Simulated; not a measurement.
# GdYO3: the cost of one run

Method: DFT PBE, scalar-relativistic, plane waves, PAW.

## Step 1: The system as given

The structure is cubic, space group Pm-3m (No. 221). The conventional cell has a = 4.236 Å, b = 4.236 Å, c = 4.236 Å, α = 90.00°, β = 90.00°, γ = 90.00°. Y (site symmetry m-3m) is surrounded by 6 O at 2.12 Å. Gd (site symmetry m-3m) is surrounded by 12 O at 3.00 Å. O (site symmetry 4/mmm) has 2 Y at 2.12 Å and 4 Gd at 3.00 Å as nearest neighbours.

Structure file:

```
Y Gd O
1.0
     4.23569    0.00000    0.00000
     0.00000    4.23569    0.00000
     0.00000    0.00000    4.23569
Y Gd O
1 1 3
Direct
  0.50000 0.50000 0.50000
  0.00000 0.00000 0.00000
  0.50000 0.50000 0.00000
  0.00000 0.50000 0.50000
  0.50000 0.00000 0.50000
```

A structure generator made this guess: species swapped into a database cell of Er3InN (Pm-3m, No. 221), with O on the Er sites, Gd on the In sites and Y on the N sites. Its size is a rough estimate.

## Step 2: The guess as it stands, on a coarse mesh

Input file input.yaml:

```yaml
crystal:
  lattice:
    - [4.23568818, 0.0, 0.0]
    - [0.0, 4.23568818, 0.0]
    - [0.0, 0.0, 4.23568818]
  atoms:
    - { symbol: "Y", position: [0.5, 0.5, 0.5] }
    - { symbol: Gd, position: [0.0, 0.0, 0.0], spin: 7.0 }
    - { symbol: O, position: [0.5, 0.5, 0.0] }
    - { symbol: O, position: [0.0, 0.5, 0.5] }
    - { symbol: O, position: [0.5, 0.0, 0.5] }
basis:
  ecutwfc: 420
kpoints:
  mp_grid: { grid: [4, 4, 4] }
hamiltonian:
  xc: pbe
scf:
  occupations: { method: gaussian, width: 0.1 }
  lower_state_search: "off"
output:
  forces: true
  stress: true
  eigenvalues: true
  populations: true
magnetization:
  spin_polarized: true
```

The run is started by

```
dft run input.yaml --threads 1 --pin off --max-ram 2560MiB --backend cpu --events-out ev --progress --plain --runs-dir out
```

Q: Estimate wall time and peak memory on 1 thread of AMD EPYC (Zen 3), shared host.

About 10 s, with a peak of 0.39 GiB.
